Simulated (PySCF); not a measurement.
# KCl (SMILES [Cl][K]): CISD/STO-3G

Aim: the vertical ionisation energy of KCl at CISD/STO-3G, from 2 runs. The job is set up through a Python script.

The calculation is run with PySCF 2.14.0.

8 further runs of the same task are left out: 1 that didn't finish, 7 set aside as unsound or not needed.

## (1) Starting point

KCl has 2 atoms, charge 0, and is taken as a singlet. SMILES: `[Cl][K]`. Geometry: relaxed at PBE0-D4/def2-TZVP.

Bond lengths: Cl1–K2 2.684 Å.

## (2) The energy at CISD/STO-3G

File input.py:

```python
from pyscf import gto, ci

molecule = gto.M(
    atom='''
Cl     2.159107    -0.766397     1.088010
K     -2.159107     0.766397    -1.088010
''',
    unit='bohr',
    basis='sto-3g',
    max_memory=1860,
    verbose=4,
)

mf = molecule.RHF()
mf.conv_tol = 1e-10
mf.kernel()
if not mf.converged:
    mf = mf.newton().run(mf.mo_coeff, mf.mo_occ)

cisd = ci.CISD(mf, frozen=10)
cisd.kernel()
etot = cisd.e_tot
print(f'total energy: {etot:.8f} hartree')
```

Command:

```bash
OMP_NUM_THREADS=1 python input.py
```

The program printed:

```text
PySCF version 2.14.0

[INPUT] num. atoms = 2
[INPUT] num. electrons = 36
[INPUT] charge = 0
[INPUT] spin (= nelec alpha-beta = 2S) = 0
[INPUT] symmetry False subgroup None
[INPUT] Mole.unit = bohr
[INPUT] Symbol           X                Y                Z      unit          X                Y                Z       unit  Magmom
[INPUT]  1 Cl     1.142550220338  -0.405559826917   0.575750097253 AA    2.159107000000  -0.766397000000   1.088010000000 Bohr   0.0
[INPUT]  2 K     -1.142550220338   0.405559826917  -0.575750097253 AA   -2.159107000000   0.766397000000  -1.088010000000 Bohr   0.0

nuclear repulsion = 63.6751581871896
number of shells = 12
number of NR pGTOs = 66
number of NR cGTOs = 22
basis = sto-3g
ecp = {}

******** <class 'pyscf.scf.hf.RHF'> ********
method = RHF
initial guess = minao
damping factor = 0
level_shift factor = 0
DIIS = <class 'pyscf.scf.diis.CDIIS'>
diis_start_cycle = 1
diis_space = 8
diis_damp = 0
SCF conv_tol = 1e-10
SCF conv_tol_grad = None
SCF max_cycles = 50
direct_scf = True
direct_scf_tol = 1e-13
Set gradient conv threshold to 1e-05
Initial guess from minao.
init E= -1046.72969510889
  HOMO = -0.518288421899853  LUMO = 0.0271864041582867  gap/eV = 14.84313
cycle= 1 E= -1047.71341481967  delta_E= -0.984  |g|= 0.149  |ddm|= 1.36
  HOMO = -0.157188626517532  LUMO = 0.127869380246119  gap/eV = 7.75682
cycle= 2 E= -1047.73713492174  delta_E= -0.0237  |g|= 0.036  |ddm|= 0.601
  HOMO = -0.209549159892636  LUMO = 0.144839990070988  gap/eV = 9.64342
cycle= 3 E= -1047.73847279939  delta_E= -0.00134  |g|= 0.00668  |ddm|= 0.152
  HOMO = -0.216181546927691  LUMO = 0.14429939169612  gap/eV = 9.80919
cycle= 4 E= -1047.73853684189  delta_E= -6.4e-05  |g|= 0.00221  |ddm|= 0.0311
  HOMO = -0.217202176940474  LUMO = 0.14443819656304  gap/eV = 9.84074
cycle= 5 E= -1047.73854551546  delta_E= -8.67e-06  |g|= 0.00021  |ddm|= 0.015
  HOMO = -0.217304034790426  LUMO = 0.14445299324109  gap/eV = 9.84391
cycle= 6 E= -1047.73854559113  delta_E= -7.57e-08  |g|= 2.46e-05  |ddm|= 0.00141
  HOMO = -0.217321474249337  LUMO = 0.144454539796499  gap/eV = 9.84443
cycle= 7 E= -1047.7385455918  delta_E= -6.72e-10  |g|= 1.98e-06  |ddm|= 0.000119
  HOMO = -0.21732288861929  LUMO = 0.144454744834428  gap/eV = 9.84447
cycle= 8 E= -1047.7385455918  delta_E= -3.64e-12  |g|= 1.59e-07  |ddm|= 9.13e-06
  HOMO = -0.21732297292688  LUMO = 0.144454731768117  gap/eV = 9.84447
Extra cycle  E= -1047.7385455918  delta_E= 6.82e-13  |g|= 3.66e-08  |ddm|= 5.35e-07
converged SCF energy = -1047.7385455918

******** <class 'pyscf.ci.cisd.RCISD'> ********
CISD nocc = 8, nmo = 12
frozen orbitals 10
max_cycle = 50
direct = 0
conv_tol = 1e-09
max_cycle = 50
max_space = 12
lindep = 0
nroots = 1
Init t2, MP2 energy = -0.0173960767520076
RCISD converged
E(RCISD) = -1047.758609932589  E_corr = -0.02006434078539954
total energy: -1047.75860993 hartree
```

Wall time 0.76 s (1 thread of Arm Neoverse V1, shared host); peak memory 0.12 GiB.

## (3) The doublet cation, same level

File run.py:

```python
from pyscf import gto, ci

molecule = gto.Mole()
molecule.atom = [
    ('Cl', (1.142550, -0.405560, 0.575750)),
    ('K', (-1.142550, 0.405560, -0.575750)),
]
molecule.basis = 'sto-3g'
molecule.charge = 1
molecule.max_memory = 1860
molecule.spin = 1
molecule.verbose = 3
molecule.build()

calc0 = molecule.UHF()
calc0.conv_tol = 1e-10
calc0.kernel()
if not calc0.converged:
    calc0 = calc0.newton().run(calc0.mo_coeff, calc0.mo_occ)

cisd = ci.CISD(calc0, frozen=10)
cisd.kernel()
etot = cisd.e_tot
print('E(%s) = %.9f' % ('CISD', etot))
```

Command:

```bash
OMP_NUM_THREADS=1 python run.py
```

The program printed:

```text
converged SCF energy = -1047.54502523417  <S^2> = 0.75011252  2S+1 = 2.0001125
E(UCISD) = -1047.558675093591  E_corr = -0.0136498594222164
E(CISD) = -1047.558675094
```

It took 0.8 s on 1 thread of Arm Neoverse V1, shared host; peak memory 0.12 GiB.

## (4) Summary of results

At CISD/STO-3G, 10 core orbitals frozen:

| quantity | value |
| --- | --- |
| singlet KCl: total energy | -1047.75861 Eh |
| singlet KCl: dipole moment (Hartree–Fock density) | 10.00 D |
| singlet KCl: HOMO energy (Hartree–Fock orbitals) | -5.91 eV |
| singlet KCl: LUMO energy (Hartree–Fock orbitals) | 3.93 eV |
| singlet KCl: HOMO–LUMO gap (Hartree–Fock orbitals) | 9.84 eV |
| singlet KCl: correlation energy (10 core orbitals frozen) | -20.1 mEh |
| doublet cation: total energy | -1047.55868 Eh |
| doublet cation: HOMO energy (Hartree–Fock orbitals) (highest over α and β) | -16.78 eV |
| doublet cation: LUMO energy (Hartree–Fock orbitals) (lowest over α and β) | -4.87 eV |
| doublet cation: correlation energy (10 core orbitals frozen) | -13.6 mEh |
| doublet cation: ⟨S²⟩ of the reference determinant | 0.750 |
| vertical ionisation energy (to the doublet cation) | 5.441 eV |

In words: The vertical ionisation energy comes to 5.44 eV (125 kcal/mol). In a minimal basis such a difference can be off by several eV, whatever the method.
